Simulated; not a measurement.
# Ir: from a guess to a relaxed structure, part 4 of 4

Aim: relax a trial structure of Ir and see where it ends, then test the end with a random kick.

DFT PBE, scalar-relativistic, plane waves, PAW.

## (8) The kicked end on a coarse mesh

The end of the kicked run is made exact in the group found at a tolerance of 0.05 Å and reduced to its primitive cell.

Input file input.yaml:

```yaml
crystal:
  lattice:
    - [4.0434332673, -1.971250204, 0.0]
    - [4.0434332673, 1.971250204, 0.0]
    - [-0.7629693255, 0.0, 4.5571405168]
  atoms:
    - { symbol: Ir, position: [0.576155717, 0.576155717, 0.284616258] }
    - { symbol: Ir, position: [0.7435865739, 0.7435865739, 0.8183975322] }
    - { symbol: Ir, position: [0.2564134261, 0.2564134261, 0.1816024678] }
    - { symbol: Ir, position: [0.423844283, 0.423844283, 0.715383742] }
basis:
  ecutwfc: 420
kpoints:
  mp_grid: { grid: [6, 6, 4] }
hamiltonian:
  xc: pbe
scf:
  occupations: { method: gaussian, width: 0.1 }
  lower_state_search: "off"
output:
  forces: true
  stress: true
  eigenvalues: true
```

Run with:

```bash
dft run input.yaml --threads 1 --pin off --max-ram 2560MiB --backend cpu --events-out ev --progress --plain --runs-dir out
```

The log of the run, cut to the lines that bear on the results:

```text
[...]
SCF converged after 7 iterations
Free energy (F): -47738.772966 eV
[...]
E sigma→0 (E₀):  -47738.763295 eV
Entropy (-TS):   -0.019343 eV (-4.836 meV/atom)
Fermi energy:    18.861792 eV
[...]
--- Forces (eV/Å), atoms counted from 1 ---
  atom   1  Ir     0.04793295     0.00000000    -0.02059000
  atom   2  Ir     0.06631037     0.00000000     0.06345529
  atom   3  Ir    -0.06631037     0.00000000    -0.06345529
  atom   4  Ir    -0.04793295     0.00000000     0.02059000
[...]
--- Stress (GPa, compression-positive) ---
        0.192676       0.000000       0.127885
        0.000000      -0.348509       0.000000
        0.127885       0.000000      -0.040692
  P = ⅓ Tr σ = -0.0655 GPa (-0.655 kbar)
--- Band table (eV; the first three rows and the last of 47) ---
[...]
```

It took 6.2 s on 1 thread of Arm Neoverse V1, shared host; peak memory 0.37 GiB.

Read-out: pressure -0.1 GPa, largest force 0.09 eV/Å, gap on this mesh none (metal). The coarse relaxation is skipped.

## (9) Spin check on a coarse mesh (after the kick)

Input file input.yaml:

```yaml
crystal:
  lattice:
    - [4.0434332673, -1.971250204, 0.0]
    - [4.0434332673, 1.971250204, 0.0]
    - [-0.7629693255, 0.0, 4.5571405168]
  atoms:
    - { symbol: Ir, position: [0.576155717, 0.576155717, 0.284616258], spin: 1.0 }
    - { symbol: Ir, position: [0.7435865739, 0.7435865739, 0.8183975322], spin: 1.0 }
    - { symbol: Ir, position: [0.2564134261, 0.2564134261, 0.1816024678], spin: 1.0 }
    - { symbol: Ir, position: [0.423844283, 0.423844283, 0.715383742], spin: 1.0 }
basis:
  ecutwfc: 420
kpoints:
  mp_grid: { grid: [6, 6, 4] }
hamiltonian:
  xc: pbe
scf:
  occupations: { method: gaussian, width: 0.1 }
  lower_state_search: "off"
output:
  forces: true
  stress: true
  eigenvalues: true
  populations: true
magnetization:
  spin_polarized: true
```

Run with:

```bash
dft run input.yaml --threads 1 --pin off --max-ram 2560MiB --backend cpu --events-out ev --progress --plain --runs-dir out
```

The log of the run, cut to the lines that bear on the results:

```text
[...]
SCF converged after 16 iterations
Magnetization: -0.0000 μB (34.0000 up, 34.0000 down)
Absolute magnetization: 0.0000 μB (∫|ρ↑−ρ↓|, with the PAW one-centre terms)
Spin contamination: 0.0000 ħ² per cell (⟨S²⟩ above its minimum at these occupations)
[...]
        0.192794       0.000000       0.127866
        0.000000      -0.348582       0.000000
        0.127866       0.000000      -0.040623
  P = ⅓ Tr σ = -0.0655 GPa (-0.655 kbar)
--- Band table (eV; the first three rows and the last of 94) ---
[...]
--- Löwdin populations: 4 sites ---
  site symbol       q [e]    m [muB]
     0     Ir     16.8420     0.0000
     1     Ir     16.8233    -0.0000
     2     Ir     16.8233    -0.0000
     3     Ir     16.8420     0.0000
  spilling = 0.009846 (of n_electrons = 68.000000)
```

Wall time 28 s (1 thread of Arm Neoverse V1, shared host); peak memory 0.45 GiB.

Site by site:

```csv
atom,Löwdin electrons
Ir1,16.84
Ir2,16.82
Ir3,16.82
Ir4,16.84
```

The Löwdin counts miss 0.67 of the 68 electrons, which the atomic orbitals do not span, so they are no charges.

The same cell is solved with trial moments on Ir. The largest site moment that stays is 0.00 μB and the cell's total 0.00 μB. The workflow keeps spin only above 0.25 μB on a site, so the next run goes without spin.

## (10) Full relaxation (after the kick)

Input file input.yaml:

```yaml
crystal:
  lattice:
    - [4.0434332673, -1.971250204, 0.0]
    - [4.0434332673, 1.971250204, 0.0]
    - [-0.7629693255, 0.0, 4.5571405168]
  atoms:
    - { symbol: Ir, position: [0.576155717, 0.576155717, 0.284616258] }
    - { symbol: Ir, position: [0.7435865739, 0.7435865739, 0.8183975322] }
    - { symbol: Ir, position: [0.2564134261, 0.2564134261, 0.1816024678] }
    - { symbol: Ir, position: [0.423844283, 0.423844283, 0.715383742] }
basis:
  ecutwfc: 420
kpoints:
  mp_grid: { grid: [14, 14, 10] }
hamiltonian:
  xc: pbe
scf:
  occupations: { method: gaussian, width: 0.1 }
output:
  forces: true
  stress: true
  eigenvalues: true
relax:
  adjacent_minimum: "off"
  f_tol: 0.01
  max_steps: 80
  cell: { stress_tol: 0.05 }
```

Run with:

```bash
dft run input.yaml --threads 1 --pin off --max-ram 2560MiB --backend cpu --events-out ev --progress --plain --runs-dir out
```

The log of the run:

```text
Warning: RAYON_NUM_THREADS=1 ignored (pool sized by the plan → 1); use --threads N
[... 8 set-up lines as earlier in the session ...]
Crystal: 4 atoms, lattice volume = 72.646 Å³
Basis set: ecut = 420 eV, 1419 PW (Γ), exchange–correlation on 64×64×64 points (8 copies of the dense FFT grid, shifted against one another)
Bands: 41, of which v1, the nominal top of the filled ones, is band 34 counted from 1 (33 counted from 0)
Symmetry: 4 space group operations
Space group: C2/m (ITA 12), of the structure as read, at distance tolerance 4.2e-5 Å
k-points: 534 of 1960
[... 6 set-up lines as earlier in the session ...]
SCF iter   1: F=—  HF=-47738.778089 eV  |F-HF|=—  |Δ(HF+E_count)|=         —  Δρ=1.10e-2  dr2=3.24e-2  ethr=1.77e-3  ⟨swp⟩=5.8  Hψ=78046  notcnv=0
preconditioner: auto → LDOS  [metal: Δε(μ)=0.001 eV  Ē_g=6.046 eV  σ=0.100 eV  W_gap=0.01  n_scr=20 (ndim 8)  ℏωp=26.1 eV  f_vac=0.023  D(μ)=4.13/eV (n_scr^D=40)  β→1.0]
SCF iter   2: F=—  HF=-47738.785296 eV  |F-HF|=—  |Δ(HF+E_count)|=   7.21e-3  Δρ=4.39e-3  dr2=1.03e-2  ethr=4.77e-5  ⟨swp⟩=2.4  Hψ=43568  notcnv=0  defer=300
SCF iter   3: F=—  HF=-47738.782014 eV  |F-HF|=—  |Δ(HF+E_count)|=   3.28e-3  Δρ=1.05e-3  dr2=1.50e-3  ethr=1.51e-5  ⟨swp⟩=2.7  Hψ=37899  notcnv=0  defer=300
SCF iter   4: F=—  HF=-47738.781726 eV  |F-HF|=—  |Δ(HF+E_count)|=   2.88e-4  Δρ=3.76e-4  dr2=1.35e-4  ethr=2.20e-6  ⟨swp⟩=2.0  Hψ=30915  notcnv=0  defer=300
SCF iter   5: F=—  HF=-47738.781708 eV  |F-HF|=—  |Δ(HF+E_count)|=   1.77e-5  Δρ=8.85e-5  dr2=5.81e-6  ethr=1.98e-7  ⟨swp⟩=2.0  Hψ=30703  notcnv=0  defer=300
SCF iter   6: F=—  HF=-47738.781688 eV  |F-HF|=—  |Δ(HF+E_count)|=   1.99e-5  Δρ=2.37e-5  dr2=6.01e-7  ethr=8.55e-9  ⟨swp⟩=2.0  Hψ=30775  notcnv=0  defer=299
SCF iter   7: F=-47738.781688 eV  HF=-47738.781688 eV  |F-HF|=8.86e-9  |Δ(HF+E_count)|=   1.33e-7  Δρ=5.03e-6  dr2=1.15e-8  ethr=1.47e-10  ⟨swp⟩=9.2  Hψ=89342  notcnv=0
SCF 1 converged in 7 iterations: F = -47738.781688 eV  dr2 = 1.15e-8
relax step   1: F+E_penalty+E_count = -47738.78168806 eV  Δ(F+E_penalty+E_count) = +0.000e0 eV  max|allowed force component| = 8.333e-2 eV/Å  Δτ_max = 0.0000 Å  P = -0.032 GPa  Ω = 72.646 Å³  (7 SCF iters, dr2 threshold 1.00e-7 eV, accepted)
Crystal: 4 atoms, lattice volume = 72.611 Å³
[... 2 set-up lines as earlier in the session ...]
iter 1 solved again at ethr=8.99e-7 eV; its pass at ethr=3.10e-3 eV (dr2=6.11e-4 eV) is discarded
SCF iter   1: F=—  HF=-47738.783390 eV  |F-HF|=—  |Δ(HF+E_count)|=         —  Δρ=1.08e-3  dr2=5.89e-4  ethr=8.99e-7  ⟨swp⟩=2.0  Hψ=107428  notcnv=0
preconditioner: auto → LDOS  [metal: Δε(μ)=0.001 eV  Ē_g=6.046 eV  σ=0.100 eV  W_gap=0.00  n_scr=20 (ndim 8)  ℏωp=26.1 eV  f_vac=0.018  D(μ)=4.14/eV (n_scr^D=40)  β→1.0]
SCF iter   2: F=—  HF=-47738.783405 eV  |F-HF|=—  |Δ(HF+E_count)|=   1.51e-5  Δρ=6.53e-4  dr2=5.34e-4  ethr=8.66e-7  ⟨swp⟩=2.2  Hψ=37288  notcnv=0
SCF iter   3: F=—  HF=-47738.783249 eV  |F-HF|=—  |Δ(HF+E_count)|=   1.56e-4  Δρ=1.32e-4  dr2=2.13e-5  ethr=7.85e-7  ⟨swp⟩=2.0  Hψ=31564  notcnv=0
SCF iter   4: F=—  HF=-47738.783225 eV  |F-HF|=—  |Δ(HF+E_count)|=   2.36e-5  Δρ=3.65e-5  dr2=7.72e-7  ethr=3.13e-8  ⟨swp⟩=2.0  Hψ=31596  notcnv=0
SCF iter   5: F=-47738.783225 eV  HF=-47738.783225 eV  |F-HF|=2.47e-8  |Δ(HF+E_count)|=   3.33e-8  Δρ=1.01e-5  dr2=7.02e-8  ethr=5.88e-10  ⟨swp⟩=5.1  Hψ=80496  notcnv=0
SCF 2 converged in 5 iterations: F = -47738.783225 eV  dr2 = 7.02e-8
relax step   2: F+E_penalty+E_count = -47738.78322498 eV  Δ(F+E_penalty+E_count) = -1.537e-3 eV  max|allowed force component| = 6.086e-2 eV/Å  Δτ_max = 0.0070 Å  P = -0.022 GPa  Ω = 72.611 Å³  energy of the carried Pulay correction = +1.555e-5 eV  (5 SCF iters, dr2 threshold 4.00e-7 eV, accepted)
Crystal: 4 atoms, lattice volume = 72.607 Å³
Basis set: ecut = 420 eV, 1415 PW (Γ), exchange–correlation on 64×64×64 points (8 copies of the dense FFT grid, shifted against one another)
iter 1 solved again at ethr=5.65e-7 eV; its pass at ethr=3.10e-3 eV (dr2=3.84e-4 eV) is discarded
SCF iter   1: F=—  HF=-47738.783968 eV  |F-HF|=—  |Δ(HF+E_count)|=         —  Δρ=1.09e-3  dr2=3.59e-4  ethr=5.65e-7  ⟨swp⟩=3.0  Hψ=98012  notcnv=0
preconditioner: auto → LDOS  [metal: Δε(μ)=0.004 eV  Ē_g=6.048 eV  σ=0.100 eV  W_gap=0.02  n_scr=20 (ndim 8)  ℏωp=26.1 eV  f_vac=0.018  D(μ)=4.16/eV (n_scr^D=42)  β→1.0]
SCF iter   2: F=—  HF=-47738.783965 eV  |F-HF|=—  |Δ(HF+E_count)|=   2.59e-6  Δρ=3.44e-4  dr2=9.20e-5  ethr=5.27e-7  ⟨swp⟩=2.1  Hψ=32512  notcnv=0
SCF iter   3: F=—  HF=-47738.783918 eV  |F-HF|=—  |Δ(HF+E_count)|=   4.76e-5  Δρ=1.20e-4  dr2=2.03e-5  ethr=1.35e-7  ⟨swp⟩=2.1  Hψ=36563  notcnv=0
SCF iter   4: F=—  HF=-47738.783912 eV  |F-HF|=—  |Δ(HF+E_count)|=   5.25e-6  Δρ=3.93e-5  dr2=9.89e-7  ethr=2.98e-8  ⟨swp⟩=2.0  Hψ=31543  notcnv=0
SCF iter   5: F=-47738.783912 eV  HF=-47738.783912 eV  |F-HF|=3.11e-9  |Δ(HF+E_count)|=   3.16e-7  Δρ=8.70e-6  dr2=3.83e-8  ethr=3.40e-10  ⟨swp⟩=5.4  Hψ=83128  notcnv=0
SCF 3 converged in 5 iterations: F = -47738.783912 eV  dr2 = 3.83e-8
relax step   3: F+E_penalty+E_count = -47738.78391203 eV  Δ(F+E_penalty+E_count) = -6.870e-4 eV  max|allowed force component| = 1.694e-2 eV/Å  Δτ_max = 0.0102 Å  P = +0.002 GPa  Ω = 72.607 Å³  energy of the carried Pulay correction = +1.689e-5 eV  (5 SCF iters, dr2 threshold 2.31e-7 eV, accepted)
Crystal: 4 atoms, lattice volume = 72.619 Å³
iter 1 solved again at ethr=7.10e-8 eV; its pass at ethr=3.10e-3 eV (dr2=4.83e-5 eV) is discarded
SCF iter   1: F=—  HF=-47738.784050 eV  |F-HF|=—  |Δ(HF+E_count)|=         —  Δρ=3.81e-4  dr2=5.20e-5  ethr=7.10e-8  ⟨swp⟩=3.0  Hψ=96090  notcnv=0
preconditioner: auto → LDOS  [metal: Δε(μ)=0.001 eV  Ē_g=6.048 eV  σ=0.100 eV  W_gap=0.01  n_scr=20 (ndim 8)  ℏωp=26.1 eV  f_vac=0.018  D(μ)=4.16/eV (n_scr^D=42)  β→1.0]
SCF iter   2: F=—  HF=-47738.784027 eV  |F-HF|=—  |Δ(HF+E_count)|=   2.30e-5  Δρ=1.74e-4  dr2=3.73e-5  ethr=7.10e-8  ⟨swp⟩=2.4  Hψ=38507  notcnv=0
SCF iter   3: F=—  HF=-47738.784022 eV  |F-HF|=—  |Δ(HF+E_count)|=   4.84e-6  Δρ=5.29e-5  dr2=4.61e-6  ethr=5.49e-8  ⟨swp⟩=2.0  Hψ=31730  notcnv=0
SCF iter   4: F=—  HF=-47738.784021 eV  |F-HF|=—  |Δ(HF+E_count)|=   1.17e-6  Δρ=1.32e-5  dr2=7.91e-8  ethr=6.78e-9  ⟨swp⟩=2.0  Hψ=31499  notcnv=0
SCF iter   5: F=-47738.784021 eV  HF=-47738.784021 eV  |F-HF|=1.50e-9  |Δ(HF+E_count)|=   8.88e-9  Δρ=2.77e-6  dr2=3.05e-9  ethr=6.27e-11  ⟨swp⟩=4.3  Hψ=72153  notcnv=0
SCF 4 converged in 5 iterations: F = -47738.784021 eV  dr2 = 3.05e-9
relax step   4: F+E_penalty+E_count = -47738.78402129 eV  Δ(F+E_penalty+E_count) = -1.093e-4 eV  max|allowed force component| = 1.034e-2 eV/Å  Δτ_max = 0.0030 Å  P = -0.025 GPa  Ω = 72.619 Å³  energy of the carried Pulay correction = +1.199e-5 eV  (5 SCF iters, dr2 threshold 4.26e-8 eV, accepted)
Step cancelled. What follows is not a result of the run: it is the report of the last solve that finished, which converged after 5 SCF iterations.
Free energy (F): -47738.784021 eV
Harris-Foulkes:  -47738.784021 eV  (|F-HF|=1.50e-9)
Internal energy: -47738.763243 eV  (E = F + TS)
E sigma→0 (E₀):  -47738.773632 eV
Entropy (-TS):   -0.020779 eV (-5.195 meV/atom)
Fermi energy:    18.874960 eV
--- Per-component energies (eV) ---
  E_band       = -774.659979
  E_kinetic    = 2483.226851
  E_local      = -6291.320459  (includes V_loc(G=0)·N_el)
  E_nonlocal   = 294.319406
  E_hartree    = 2430.665983
  E_xc         = -1066.916696
  E_vxc        = -1193.587523  (∫ρ·V_xc dr)
  E_paw        = -36894.261007  (= ΣΔE_a)
  E_vpaw       = -928.631218  (= ΣTr[D̂ρ^β])
  E_aug_tail   = 0.000267  (compensation charges beyond the density's cutoff)
  E_ewald      = -8694.477588
  E_smearing   = -0.020779  (= −TS)
  E_closure    = -0.000000  (closes the sum)
  Σ components = -47738.784021   (vs F -47738.784021, Δ=0.00e0)
--- Forces (eV/Å), atoms counted from 1 ---
  atom   1  Ir     0.00076133     0.00000000     0.01034428
  atom   2  Ir    -0.00283832     0.00000000     0.00179616
  atom   3  Ir     0.00283832    -0.00000000    -0.00179616
  atom   4  Ir    -0.00076133    -0.00000000    -0.01034428
  max |Σ_I F_I| component: 2.17e-19 eV/Å
--- Stress (GPa, compression-positive) ---
       -0.128932       0.000000      -0.007702
        0.000000      -0.094434      -0.000000
       -0.007701      -0.000000      -0.060912
  P = ⅓ Tr σ = -0.0948 GPa (-0.948 kbar)
--- Band table (eV; the first three rows and the last of 534) ---
  k-point 0: bands = ["-73.7658", "-73.7059", "-73.6001", "-73.5734", "-31.0387", "-30.9637", "-30.9217", "-30.7787", "-30.6370", "-30.4978", "-30.4921", "-30.2759", "-30.2604", "-30.2443", "-30.2256", "-30.1656", "9.7141", "12.6836", "13.5492", "13.6839", "13.8481", "13.9926", "14.4071", "14.4253", "14.8670", "15.5933", "15.8700", "15.9676", "16.5484", "16.8121", "16.9971", "17.2598", "17.7034", "17.8328", "19.3191", "19.6820", "20.1139", "20.9567", "23.6422", "25.6230", "26.1412"]
  k-point 1: bands = ["-73.7648", "-73.7069", "-73.5996", "-73.5739", "-31.0476", "-30.9621", "-30.9097", "-30.7741", "-30.6386", "-30.5191", "-30.4720", "-30.2726", "-30.2701", "-30.2347", "-30.2262", "-30.1750", "9.8167", "12.6628", "13.4575", "13.5871", "13.8285", "13.8589", "14.2890", "14.7231", "15.1154", "15.5001", "15.8765", "15.9257", "16.5209", "16.7784", "17.0327", "17.1176", "17.7502", "17.8761", "19.2797", "19.7067", "20.0370", "20.8051", "23.6720", "25.8390", "26.4429"]
  k-point 2: bands = ["-73.7621", "-73.7097", "-73.5981", "-73.5753", "-31.0667", "-30.9579", "-30.8868", "-30.7550", "-30.6428", "-30.5344", "-30.4582", "-30.2834", "-30.2740", "-30.2390", "-30.2215", "-30.1828", "10.1166", "12.5725", "13.1557", "13.4991", "13.6951", "13.8951", "14.2615", "15.0060", "15.3167", "15.4650", "15.6958", "15.9648", "16.4626", "16.5874", "16.8966", "17.3529", "17.6260", "18.0500", "19.1842", "19.7449", "19.8601", "20.5769", "23.6329", "26.1889", "27.4547"]
  k-point 533: bands = ["-73.7467", "-73.7047", "-73.6096", "-73.5845", "-30.9665", "-30.8909", "-30.8331", "-30.6968", "-30.6419", "-30.6026", "-30.5556", "-30.3354", "-30.3224", "-30.2514", "-30.2270", "-30.1873", "11.9731", "12.3705", "13.0029", "13.3061", "13.5235", "13.9258", "14.0645", "14.2611", "14.2913", "14.8415", "15.3938", "15.5366", "16.5007", "16.6195", "17.2092", "18.4754", "18.8912", "18.9434", "19.6691", "19.9525", "20.0717", "20.3258", "21.0548", "21.6058", "26.3103"]
End of that report.
Error: SIGTERM received: cancelled by the caller after 4 completed ionic steps
```

Wall time 4.7 min (1 thread of Arm Neoverse V1, shared host).

The run hit its time limit, so its numbers aren't used.

## (11) Results

This closing draws on all 4 parts. Changes of volume or cell count from the first structure of part 1.

| quantity | value |
| --- | --- |
| symmetry at the first end (tolerance 0.05 Å) | space group P6/mmm (No. 191) |
| conventional cell | a = 4.297 Å, b = 4.297 Å, c = 2.537 Å, α = 90.00°, β = 90.00°, γ = 120.00° |
| volume | 20.28 Å³/atom |
| energy over the standard state | +1.09 eV/atom |
| gap on the mesh | none (metal) |

In words: The space group P6/mmm (No. 191) is kept, and the volume per atom shrinks by 36.3 % from the first guess. It lies above the element's standard state, so it is metastable at best. The kicked cell fell well below the first end on the coarse mesh, so that end is a saddle point or a shallow minimum. The runs treat Ir without spin-orbit coupling. Other magnetic orders were not searched.
